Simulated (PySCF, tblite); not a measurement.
**C5H13BGe: geometry, infrared bands and NMR shifts**

Wanted: the infrared bands and NMR shifts of C5H13BGe (`C/C=C(\C)[B](C)[GeH3]`), by calculation.

Programs: tblite 0.8.0 and PySCF 2.14.0, with density-fitted response routines of our own. Each step states its level of theory. These are calculated values for one molecule in the gas phase, unless marked as measured. Atoms count from 0, in the outputs and in this text.

**1. The starting structure**

20 atoms, charge 0, multiplicity 1; geometry from: force field or distance geometry start.

Bonds of the start (Å): C0–C1 1.49, C1–C2 1.32, C2–C3 1.48, C2–B4 1.57, B4–C5 1.61, B4–Ge6 2.02, C0–H7 1.10, C0–H8 1.11, C0–H9 1.11, C1–H10 1.10, C3–H11 1.11, C3–H12 1.09, C3–H13 1.11, C5–H14 1.14, C5–H15 1.10, C5–H16 1.09, Ge6–H17 1.55, Ge6–H18 1.54, Ge6–H19 1.57.

**2. Relaxing the molecule with GFN2-xTB**

Job settings and geometry (Å):

```
{"job": {"kind": "relax", "xc": "GFN2-xTB", "basis": "xTB"}, "charge": 0, "multiplicity": 1}
C     -2.249200    -0.135900     1.296400
C     -0.822900     0.030600     0.890500
C     -0.436500    -0.221600    -0.348500
C     -1.342700    -0.638900    -1.440700
B      1.088700    -0.027300    -0.676700
C      1.448200     1.495400    -1.056900
Ge     2.376900    -0.796400     0.678800
H     -2.252100    -0.417700     2.361700
H     -2.788900     0.832700     1.245100
H     -2.747500    -0.873300     0.639500
H     -0.066900     0.341200     1.632300
H     -2.298500    -0.088100    -1.374500
H     -0.929600    -0.434500    -2.428400
H     -1.570400    -1.728000    -1.426600
H      1.245000     2.094200    -0.113300
H      2.508400     1.629600    -1.296900
H      0.734800     1.847900    -1.795900
H      1.708900    -2.031700     1.328300
H      3.749500    -1.105900     0.046100
H      2.639600     0.238300     1.836700
```

Command:

```sh
OMP_NUM_THREADS=1 python probes_run.py task.json out
```

The driver reads the jobs from task.json and runs them one after another.

**Question.** This job is followed by: GFN2-xTB harmonic vibrations, gas phase; GIAO PBE0/pcSseg-1 NMR shielding, non-relativistic, gas phase. What will the session give for the following? strongest single infrared mode (GFN2-xTB); zero-point energy (GFN2-xTB); ¹³C shifts against TMS (PBE0/pcSseg-1); ¹H shifts against TMS (PBE0/pcSseg-1, means over atoms taken as alike); ¹¹B shifts against BF3·OEt2 (PBE0/pcSseg-1); ⁷³Ge shifts against GeMe4 (PBE0/pcSseg-1).

As calculated:

| quantity | value |
| --- | --- |
| strongest single infrared mode (GFN2-xTB) | 2014 cm⁻¹, 568 km/mol |
| zero-point energy (GFN2-xTB) | 99.6 kcal/mol |
| ¹³C shifts against TMS (PBE0/pcSseg-1) | 169.9, 159.5, 19.3, 18.8, 17.0 ppm |
| ¹H shifts against TMS (PBE0/pcSseg-1, means over atoms taken as alike) | 7.19, 3.07, 2.11, 1.96, 1.41 ppm |
| ¹¹B shifts against BF3·OEt2 (PBE0/pcSseg-1) | 89.9 ppm |
| ⁷³Ge shifts against GeMe4 (PBE0/pcSseg-1) | -379 ppm |

What this shows: Relaxing lowered the energy by 0.952 eV in 156 steps; the close pair that moved most is Ge6–H19, from 1.575 to 1.503 Å. No mode is imaginary among the 54: a minimum at this level. The strongest single mode, at 2014 cm⁻¹, moves mainly H19 and H17. Unscaled tight-binding wavenumbers are off by several per cent, some by more. Its intensities can rank the bands wrongly. H10 (hydrogen on an alkene CH) lies farthest downfield among hydrogen, at 7.19 ppm; attached to an sp2 carbon and in the plane of the double bond. At PBE0/pcSseg-1: Shielding is most anisotropic at C2 (span 254 ppm, paramagnetic term -233 ppm). Spin-orbit coupling is left out, which matters for shieldings and couplings at and beside the heavy atoms.

Wall times with 20 atoms in the input: PBE0/pcSseg-1 NMR shielding in PySCF, 2 min, on one thread of Intel Xeon at 2.5 GHz. The hosts were shared with other jobs.
